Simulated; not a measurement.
# In2Au: from a guess to a relaxed structure, part 4 of 4

The task: take a trial cell of In2Au to zero force and stress.

DFT PBE, scalar-relativistic, plane waves, PAW.

## (6) Changing settings: mp_grid.shift [0.5, 0.5, 0.5]

input.yaml reads:

```yaml
crystal:
  lattice:
    - [5.593729121, 0.0, 0.0]
    - [0.0, 5.593729121, 0.0]
    - [0.0, 0.0, 2.9434684051]
  atoms:
    - { symbol: In, position: [0.0, 0.5, 0.0] }
    - { symbol: In, position: [0.5, 0.0, 0.0] }
    - { symbol: Au, position: [0.5, 0.5, 0.0] }
basis:
  ecutwfc: 420
kpoints:
  mp_grid: { grid: [8, 8, 16], shift: [0.5, 0.5, 0.5] }
hamiltonian:
  xc: pbe
scf:
  occupations: { method: gaussian, width: 0.1 }
output:
  forces: true
  eigenvalues: true
  stress: true
relax:
  adjacent_minimum: "off"
  f_tol: 0.01
  max_steps: 80
  cell: { stress_tol: 0.05 }
```

Launch:

```sh
$ dft run input.yaml --threads 1 --pin off --max-ram 2560MiB --backend cpu --events-out ev --progress --plain --runs-dir out
```

Output:

```text
Warning: RAYON_NUM_THREADS=1 ignored (pool sized by the plan → 1); use --threads N
Engine: dft, x86_64-unknown-linux-gnu
Pseudopotentials: kind: paw
Pseudopotential: In, paw, valence charge 13, recommended cutoff 420 eV (normal), In.paw
Pseudopotential: Au, paw, valence charge 19, recommended cutoff 420 eV (normal), Au.paw
Functional definition: PBE
  parameter kappa = 0.804
  parameter beta = 0.06672455060314922
  exchange = pbe_x(kappa = kappa, mu = beta*pi^2/3)
  correlation = pbe_c(beta = beta)
Crystal: 3 atoms, lattice volume = 92.101 Å³
Basis set: ecut = 420 eV, 1797 PW (Γ), exchange–correlation on 80×80×40 points (8 copies of the dense FFT grid, shifted against one another)
Bands: 27, of which v1, the nominal top of the filled ones, is band 23 counted from 1 (22 counted from 0)
Symmetry: 16 space group operations
Space group: P4/mmm (ITA 123), of the structure as read, at distance tolerance 4.5e-5 Å
k-points: 80 of 1024
Non-local potential: In, projectors of the file, l = 0: 2, l = 1: 2, l = 2: 2, l = 3: 2
Non-local potential: Au, projectors of the file, l = 0: 3, l = 1: 2, l = 2: 2, l = 3: 1
PAW form: soft (Blöchl's): semilocal exchange-correlation on the pseudo side does not see the compensation charge
PAW one-centre angular grid: In, 590 points (default); XC on 64 Gauss nodes
PAW one-centre angular grid: Au, 590 points (default); XC on 64 Gauss nodes
Initial density: superposition of atomic densities (neutral atoms: chi_scale 0, normalization atom), corrected by the library's trained network
Initial wavefunctions: pseudopotential atomic-orbital guess
Functional: x = pbe(κ = 0.804, μ = 0.2195149727645171), c = pbe(β = 0.06672455060314922)
SCF iter   1: F=—  HF=-24344.632857 eV  |F-HF|=—  |Δ(HF+E_count)|=         —  Δρ=1.40e-3  dr2=3.93e-3  ethr=1.77e-3  ⟨swp⟩=5.9  Hψ=8740  notcnv=0
preconditioner: auto → LDOS  [metal: Δε(μ)=0.013 eV  Ē_g=12.628 eV  σ=0.100 eV  W_gap=0.08  n_scr=22 (ndim 8)  ℏωp=23.5 eV  f_vac=0.106  D(μ)=1.69/eV (n_scr^D=8)  β→1.0]
SCF iter   2: F=—  HF=-24344.633486 eV  |F-HF|=—  |Δ(HF+E_count)|=   6.29e-4  Δρ=3.91e-4  dr2=1.19e-4  ethr=8.74e-6  ⟨swp⟩=2.2  Hψ=3787  notcnv=0
SCF iter   3: F=—  HF=-24344.633514 eV  |F-HF|=—  |Δ(HF+E_count)|=   2.81e-5  Δρ=1.72e-4  dr2=2.59e-5  ethr=2.64e-7  ⟨swp⟩=2.0  Hψ=3866  notcnv=0
SCF iter   4: F=—  HF=-24344.633494 eV  |F-HF|=—  |Δ(HF+E_count)|=   2.02e-5  Δρ=5.12e-5  dr2=1.86e-6  ethr=5.76e-8  ⟨swp⟩=2.0  Hψ=3623  notcnv=0
iter 5 did not close the SCF: its close was put off for the readings that it lacked (scf_convergence_deferred on its scf_iter line)
SCF iter   5: F=-24344.633494 eV  HF=-24344.633494 eV  |F-HF|=2.79e-8  |Δ(HF+E_count)|=   5.24e-7  Δρ=7.40e-6  dr2=4.30e-8  ethr=4.13e-9  ⟨swp⟩=2.0  Hψ=3609  notcnv=0
SCF iter   6: F=-24344.633494 eV  HF=-24344.633494 eV  |F-HF|=1.73e-9  |Δ(HF+E_count)|=   3.71e-8  Δρ=2.08e-6  dr2=4.06e-9  ethr=9.55e-11  ⟨swp⟩=3.2  Hψ=7677  notcnv=0
SCF 1 converged in 6 iterations: F = -24344.633494 eV  dr2 = 4.06e-9
relax step   1: F+E_penalty+E_count = -24344.63349357 eV  Δ(F+E_penalty+E_count) = +0.000e0 eV  max|allowed force component| = 6.758e-29 eV/Å  Δτ_max = 0.0000 Å  P = +0.288 GPa  Ω = 92.101 Å³  (6 SCF iters, dr2 threshold 1.00e-7 eV, accepted)
Crystal: 3 atoms, lattice volume = 93.092 Å³
Basis set: ecut = 420 eV, 1799 PW (Γ), exchange–correlation on 80×80×40 points (8 copies of the dense FFT grid, shifted against one another)
Initial density: handed on by an earlier stage of this run
Initial wavefunctions: those handed on with the density
iter 1 solved again at ethr=4.17e-5 eV; its pass at ethr=3.10e-3 eV (dr2=1.88e-2 eV) is discarded
SCF iter   1: F=—  HF=-24344.658576 eV  |F-HF|=—  |Δ(HF+E_count)|=         —  Δρ=3.34e-3  dr2=1.87e-2  ethr=4.17e-5  ⟨swp⟩=1.0  Hψ=11819  notcnv=0
preconditioner: auto → LDOS  [metal: Δε(μ)=0.047 eV  Ē_g=12.607 eV  σ=0.100 eV  W_gap=0.26  n_scr=22 (ndim 8)  ℏωp=23.4 eV  f_vac=0.105  D(μ)=1.61/eV (n_scr^D=8)  β→1.0]
SCF iter   2: F=—  HF=-24344.654391 eV  |F-HF|=—  |Δ(HF+E_count)|=   4.19e-3  Δρ=8.04e-4  dr2=5.85e-4  ethr=4.16e-5  ⟨swp⟩=2.0  Hψ=2648  notcnv=0
SCF iter   3: F=—  HF=-24344.654392 eV  |F-HF|=—  |Δ(HF+E_count)|=   1.20e-6  Δρ=5.44e-4  dr2=2.39e-4  ethr=1.30e-6  ⟨swp⟩=2.0  Hψ=3967  notcnv=0
SCF iter   4: F=—  HF=-24344.654313 eV  |F-HF|=—  |Δ(HF+E_count)|=   7.95e-5  Δρ=1.42e-4  dr2=1.75e-5  ethr=5.32e-7  ⟨swp⟩=2.0  Hψ=3946  notcnv=0
SCF iter   5: F=—  HF=-24344.654311 eV  |F-HF|=—  |Δ(HF+E_count)|=   1.86e-6  Δρ=3.02e-5  dr2=6.40e-7  ethr=3.90e-8  ⟨swp⟩=2.0  Hψ=3155  notcnv=0
SCF iter   6: F=-24344.654311 eV  HF=-24344.654311 eV  |F-HF|=1.62e-8  |Δ(HF+E_count)|=   5.95e-7  Δρ=4.62e-6  dr2=1.31e-8  ethr=6.67e-10  ⟨swp⟩=5.8  Hψ=8854  notcnv=0
SCF 2 converged in 6 iterations: F = -24344.654311 eV  dr2 = 1.31e-8
relax step   2: F+E_penalty+E_count = -24344.65431149 eV  Δ(F+E_penalty+E_count) = -2.082e-2 eV  max|allowed force component| = 4.076e-29 eV/Å  Δτ_max = 0.0000 Å  P = -0.122 GPa  Ω = 93.092 Å³  energy of the carried Pulay correction = -2.061e-4 eV  (6 SCF iters, dr2 threshold 3.00e-7 eV, accepted)
Crystal: 3 atoms, lattice volume = 90.358 Å³
Basis set: ecut = 420 eV, 1771 PW (Γ), exchange–correlation on 80×80×40 points (8 copies of the dense FFT grid, shifted against one another)
iter 1 solved again at ethr=9.92e-5 eV; its pass at ethr=3.10e-3 eV (dr2=4.46e-2 eV) is discarded
SCF iter   1: F=—  HF=-24344.662898 eV  |F-HF|=—  |Δ(HF+E_count)|=         —  Δρ=7.28e-3  dr2=4.47e-2  ethr=9.92e-5  ⟨swp⟩=1.1  Hψ=12397  notcnv=0
preconditioner: auto → LDOS  [metal: Δε(μ)=0.011 eV  Ē_g=12.771 eV  σ=0.100 eV  W_gap=0.06  n_scr=22 (ndim 8)  ℏωp=23.8 eV  f_vac=0.089  D(μ)=1.91/eV (n_scr^D=8)  β→1.0]
SCF iter   2: F=—  HF=-24344.652052 eV  |F-HF|=—  |Δ(HF+E_count)|=   1.08e-2  Δρ=3.39e-3  dr2=9.23e-3  ethr=9.92e-5  ⟨swp⟩=2.0  Hψ=3813  notcnv=0
SCF iter   3: F=—  HF=-24344.651916 eV  |F-HF|=—  |Δ(HF+E_count)|=   1.36e-4  Δρ=1.34e-3  dr2=1.39e-3  ethr=2.05e-5  ⟨swp⟩=2.0  Hψ=3960  notcnv=0
SCF iter   4: F=—  HF=-24344.651820 eV  |F-HF|=—  |Δ(HF+E_count)|=   9.63e-5  Δρ=3.51e-4  dr2=1.19e-4  ethr=3.09e-6  ⟨swp⟩=2.0  Hψ=3811  notcnv=0
SCF iter   5: F=—  HF=-24344.651829 eV  |F-HF|=—  |Δ(HF+E_count)|=   9.33e-6  Δρ=8.79e-5  dr2=8.55e-6  ethr=2.64e-7  ⟨swp⟩=2.1  Hψ=2894  notcnv=0
SCF iter   6: F=—  HF=-24344.651832 eV  |F-HF|=—  |Δ(HF+E_count)|=   2.46e-6  Δρ=2.42e-5  dr2=4.44e-7  ethr=1.90e-8  ⟨swp⟩=2.1  Hψ=3537  notcnv=0
SCF iter   7: F=-24344.651832 eV  HF=-24344.651832 eV  |F-HF|=2.82e-8  |Δ(HF+E_count)|=   9.53e-9  Δρ=7.45e-6  dr2=6.96e-8  ethr=6.67e-10  ⟨swp⟩=5.5  Hψ=9091  notcnv=0
SCF 3 converged in 7 iterations: F = -24344.651832 eV  dr2 = 6.96e-8
relax step   3: F+E_penalty+E_count = -24344.65183172 eV  Δ(F+E_penalty+E_count) = +2.480e-3 eV  max|allowed force component| = 3.261e-29 eV/Å  Δτ_max = 0.0000 Å  P = +1.819 GPa  Ω = 90.358 Å³  energy of the carried Pulay correction = +5.672e-4 eV  (7 SCF iters, dr2 threshold 3.00e-7 eV, rejected (line search))
[... from here on, the SCF cycles and remarks between the steps are left out ...]
relax step   4: F+E_penalty+E_count = -24344.66903332 eV  Δ(F+E_penalty+E_count) = -1.472e-2 eV  max|allowed force component| = 1.341e-29 eV/Å  Δτ_max = 0.0000 Å  P = -0.160 GPa  Ω = 93.449 Å³  energy of the carried Pulay correction = -2.497e-4 eV  (10 SCF iters, accepted)
relax step   5: F+E_penalty+E_count = -24344.67084210 eV  Δ(F+E_penalty+E_count) = -1.809e-3 eV  max|allowed force component| = 3.418e-29 eV/Å  Δτ_max = 0.0000 Å  P = +0.036 GPa  Ω = 93.186 Å³  energy of the carried Pulay correction = -1.705e-4 eV  (6 SCF iters, dr2 threshold 2.79e-7 eV, accepted)
relax step   6: F+E_penalty+E_count = -24344.67117573 eV  Δ(F+E_penalty+E_count) = -3.336e-4 eV  max|allowed force component| = 2.945e-29 eV/Å  Δτ_max = 0.0000 Å  P = +0.014 GPa  Ω = 93.370 Å³  energy of the carried Pulay correction = -2.070e-4 eV  (5 SCF iters, dr2 threshold 5.38e-8 eV, accepted)
relax step   7: F+E_penalty+E_count = -24344.66581750 eV  Δ(F+E_penalty+E_count) = +5.358e-3 eV  max|allowed force component| = 4.786e-29 eV/Å  Δτ_max = 0.0000 Å  P = +0.104 GPa  Ω = 94.847 Å³  energy of the carried Pulay correction = -4.710e-4 eV  (7 SCF iters, dr2 threshold 3.92e-8 eV, rejected (line search))
relax step   8: F+E_penalty+E_count = -24344.67186634 eV  Δ(F+E_penalty+E_count) = -6.906e-4 eV  max|allowed force component| = 3.366e-29 eV/Å  Δτ_max = 0.0000 Å  P = -0.004 GPa  Ω = 93.686 Å³  energy of the carried Pulay correction = -2.687e-4 eV  (10 SCF iters, accepted)
relax step   9: F+E_penalty+E_count = -24344.67137524 eV  Δ(F+E_penalty+E_count) = +4.911e-4 eV  max|allowed force component| = 4.049e-29 eV/Å  Δτ_max = 0.0000 Å  P = -0.047 GPa  Ω = 94.588 Å³  energy of the carried Pulay correction = -4.393e-4 eV  (6 SCF iters, dr2 threshold 5.11e-8 eV, rejected (line search))
relax step  10: F+E_penalty+E_count = -24344.67255087 eV  Δ(F+E_penalty+E_count) = -6.845e-4 eV  max|allowed force component| = 7.626e-29 eV/Å  Δτ_max = 0.0000 Å  P = +0.008 GPa  Ω = 93.913 Å³  energy of the carried Pulay correction = -3.099e-4 eV  (9 SCF iters, accepted)
relax step  11: F+E_penalty+E_count = -24344.67225715 eV  Δ(F+E_penalty+E_count) = +2.937e-4 eV  max|allowed force component| = 2.945e-29 eV/Å  Δτ_max = 0.0000 Å  P = -0.012 GPa  Ω = 94.341 Å³  energy of the carried Pulay correction = -3.899e-4 eV  (6 SCF iters, dr2 threshold 2.87e-8 eV, rejected (line search))
relax step  12: F+E_penalty+E_count = -24344.67270939 eV  Δ(F+E_penalty+E_count) = -1.585e-4 eV  max|allowed force component| = 1.315e-29 eV/Å  Δτ_max = 0.0000 Å  P = -0.021 GPa  Ω = 94.145 Å³  energy of the carried Pulay correction = -3.558e-4 eV  (9 SCF iters, accepted)
Basis set: ecut = 420 eV, 1815 PW (Γ), exchange–correlation on 80×80×48 points (8 copies of the dense FFT grid, shifted against one another)
Initial wavefunctions: pseudopotential atomic-orbital guess (no wavefunctions were taken with the density)
iter 1 solved again at ethr=9.53e-8 eV; its pass at ethr=3.10e-3 eV (dr2=4.29e-5 eV) is discarded
SCF iter   1: F=—  HF=-24344.671045 eV  |F-HF|=—  |Δ(HF+E_count)|=         —  Δρ=4.77e-4  dr2=5.83e-6  ethr=9.53e-8  ⟨swp⟩=3.4  Hψ=15035  notcnv=0
preconditioner: auto → LDOS  [metal: Δε(μ)=0.030 eV  Ē_g=12.606 eV  σ=0.100 eV  W_gap=0.17  n_scr=22 (ndim 8)  ℏωp=23.3 eV  f_vac=0.099  D(μ)=1.96/eV (n_scr^D=8)  β→1.0]
SCF iter   2: F=—  HF=-24344.672906 eV  |F-HF|=—  |Δ(HF+E_count)|=   1.86e-3  Δρ=1.26e-5  dr2=1.56e-7  ethr=1.30e-8  ⟨swp⟩=2.0  Hψ=2834  notcnv=0
SCF iter   3: F=—  HF=-24344.672907 eV  |F-HF|=—  |Δ(HF+E_count)|=   1.95e-6  Δρ=5.50e-6  dr2=3.28e-8  ethr=3.46e-10  ⟨swp⟩=2.0  Hψ=3676  notcnv=0
SCF iter   4: F=—  HF=-24344.672907 eV  |F-HF|=—  |Δ(HF+E_count)|=   5.96e-9  Δρ=2.62e-6  dr2=7.71e-9  ethr=7.30e-11  ⟨swp⟩=2.2  Hψ=3708  notcnv=0
SCF iter   5: F=—  HF=-24344.672907 eV  |F-HF|=—  |Δ(HF+E_count)|=  1.09e-10  Δρ=1.15e-6  dr2=1.79e-9  ethr=1.71e-11  ⟨swp⟩=2.3  Hψ=3652  notcnv=0
SCF iter   6: F=—  HF=-24344.672907 eV  |F-HF|=—  |Δ(HF+E_count)|=  4.73e-11  Δρ=2.48e-7  dr2=9.49e-11  ethr=3.97e-12  ⟨swp⟩=2.0  Hψ=2803  notcnv=0
SCF iter   7: F=-24344.672907 eV  HF=-24344.672907 eV  |F-HF|=3.64e-12  |Δ(HF+E_count)|=  1.46e-11  Δρ=3.74e-8  dr2=2.15e-12  ethr=1.00e-12  ⟨swp⟩=6.0  Hψ=10040  notcnv=0
SCF 13 converged in 7 iterations: F = -24344.672907 eV  dr2 = 2.15e-12
relax step  13: F+E_penalty+E_count = -24344.67290746 eV  Δ(F+E_penalty+E_count) = -1.981e-4 eV  max|allowed force component| = 2.445e-29 eV/Å  Δτ_max = 0.0000 Å  P = -0.017 GPa  Ω = 94.145 Å³  stress off target by 2.50e-2 GPa  SCF on the basis re-selected at this cell (its energy is not comparable with the rows above)  (7 SCF iters)
basis re-selected at this cell: Δ(F+E_penalty+E_count) = -1.981e-4 eV, ΔP = +0.003 GPa vs the last step (what re-selecting the basis moved, of the pressure what is left beyond the Pulay correction that the steps carried, after the strain that the cell walked since its last selection, with what the two solves' SCF thresholds leave and, on support functions, any second-order correction that the steps lacked; it is no measure of the basis error at this ecutwfc). The dense FFT grid was sized anew with the basis: this SCF ran on 40×40×24 points, the steps before it on 40×40×20, so part of this shift can come from that change (see relax.cell in the input reference). This SCF's stress stands 2.50e-2 GPa from its target on what of the cell is left free (relax.cell.stress_tol is 5.00e-2 GPa) and its largest allowed force component is 2.45e-29 eV/Å (relax.f_tol is 1.00e-2 eV/Å): within both
SCF converged after 7 iterations
Free energy (F): -24344.672907 eV
Harris-Foulkes:  -24344.672907 eV  (|F-HF|=3.64e-12)
Internal energy: -24344.663120 eV  (E = F + TS)
E sigma→0 (E₀):  -24344.668014 eV
Entropy (-TS):   -0.009788 eV (-3.263 meV/atom)
Fermi energy:    8.482859 eV
--- Per-component energies (eV) ---
  E_band       = -533.612858
  E_kinetic    = 1086.111672
  E_local      = -5994.050813  (includes V_loc(G=0)·N_el)
  E_nonlocal   = 804.970520
  E_hartree    = 2501.361880
  E_xc         = -658.574941
  E_vxc        = -473.176718  (∫ρ·V_xc dr)
  E_paw        = -18011.098869  (= ΣΔE_a)
  E_vpaw       = -960.192811  (= ΣTr[D̂ρ^β])
  E_aug_tail   = 0.001444  (compensation charges beyond the density's cutoff)
  E_ewald      = -4073.384014
  E_smearing   = -0.009788  (= −TS)
  E_closure    = 0.000000  (closes the sum)
  Σ components = -24344.672907   (vs F -24344.672907, Δ=0.00e0)
--- Forces (eV/Å), atoms counted from 1 ---
  atom   1  In     0.00000000     0.00000000     0.00000000
  atom   2  In     0.00000000     0.00000000     0.00000000
  atom   3  Au     0.00000000     0.00000000     0.00000000
  max |Σ_I F_I| component: 4.02e-29 eV/Å
--- Stress (GPa, compression-positive) ---
       -0.024956       0.000000       0.000000
        0.000000      -0.024956       0.000000
        0.000000       0.000000      -0.001768
  P = ⅓ Tr σ = -0.0172 GPa (-0.172 kbar)
--- Band table (eV; the first three rows and the last of 80) ---
  k-point 0: bands = ["-97.1226", "-48.6527", "-48.6527", "-48.3601", "-6.4490", "-6.4060", "-6.2843", "-6.2396", "-6.2291", "-6.1028", "-6.1020", "-6.0692", "-6.0208", "-6.0199", "0.2143", "2.1297", "3.6839", "4.1621", "4.9895", "4.9900", "6.0340", "6.5361", "7.4203", "8.8948", "10.8206", "11.2311", "14.0279"]
  k-point 1: bands = ["-97.1226", "-48.6525", "-48.6525", "-48.3626", "-6.4188", "-6.3735", "-6.2815", "-6.2375", "-6.2274", "-6.1160", "-6.1151", "-6.0681", "-6.0344", "-6.0334", "0.3275", "2.2015", "3.8044", "4.1742", "4.8836", "4.8870", "6.1321", "6.6993", "7.5349", "8.9744", "10.9523", "11.3654", "13.9858"]
  k-point 2: bands = ["-97.1225", "-48.6521", "-48.6521", "-48.3672", "-6.3639", "-6.3136", "-6.2752", "-6.2335", "-6.2239", "-6.1403", "-6.1393", "-6.0661", "-6.0594", "-6.0581", "0.5513", "2.3410", "4.0345", "4.1966", "4.7211", "4.7263", "6.2894", "6.9848", "7.7593", "9.1335", "11.2073", "11.6245", "12.7787"]
  k-point 79: bands = ["-97.1219", "-48.6506", "-48.6506", "-48.3929", "-6.2886", "-6.2464", "-6.2132", "-6.1762", "-6.1744", "-6.1636", "-6.1420", "-6.1361", "-5.9705", "-5.9673", "3.5965", "3.6497", "3.7572", "3.7688", "4.0265", "5.4676", "5.4707", "7.5021", "8.2341", "8.4324", "9.7150", "9.9837", "12.3751"]
--- Relaxed structure (12 steps of the walk, 8 accepted, 1 SCFs on fresh bases) ---
  F+E_penalty+E_count = -24344.67290746 eV   max|allowed force component| = 2.445e-29 eV/Å   (the final SCF, on the basis selected at the relaxed cell)
  cell:  # Å, volume = 94.1452 Å³
    - [5.4447654374222605, -5.963865566989475e-35, 0.0]
    - [-5.963865566989475e-35, 5.4447654374222605, 0.0]
    - [0.0, 0.0, 3.1757032946421795]
  atoms:
    - { symbol: In, position: [5.3769107285021146e-36, 0.5, 0.0] }
    - { symbol: In, position: [0.5, 1.0086961241588113e-36, 0.0] }
    - { symbol: Au, position: [0.5, 0.5, 0.0] }
```

Run time: 80 s. Hardware: 1 thread of Intel Xeon Platinum 8559C (Emerald Rapids), shared host; peak memory 0.53 GiB.

```tsv
run	ending	energy change	pressure (GPa)	gap (eV)	force (eV/Å)	cycles	time
step 5	converged	0	0.0	0.00	0.00	-	75 s
variant	converged	+3.6 meV/atom	0.0	0.00	0.00	-	80 s
```

Changing the k-point mesh moves the energy by +3.6 meV/atom, and the final volume goes from 93.69 to 94.15 Å³. The energy is not variational in the mesh, so the sign tells nothing.

## (7) Summary of results

This closing draws on all 4 parts. Changes of volume or cell count from the first structure of part 1.

| quantity | value |
| --- | --- |
| symmetry at the end (tolerance 0.05 Å) | space group P4/mmm (No. 123) |
| conventional cell | a = 5.452 Å, b = 5.452 Å, c = 3.152 Å, α = 90.00°, β = 90.00°, γ = 90.00° |
| volume | 31.23 Å³/atom |
| energy over the elements | +0.11 eV/atom |
| gap on the mesh | none (metal) |

In words: The space group P4/mmm (No. 123) is kept, and the volume per atom shrinks by 38.3 % from the first guess. The formation energy is positive, so the separate elements lie lower. No finished test with a distortion of lower symmetry is shown, so the end may be a saddle point. Spin-orbit coupling is left out for Au.
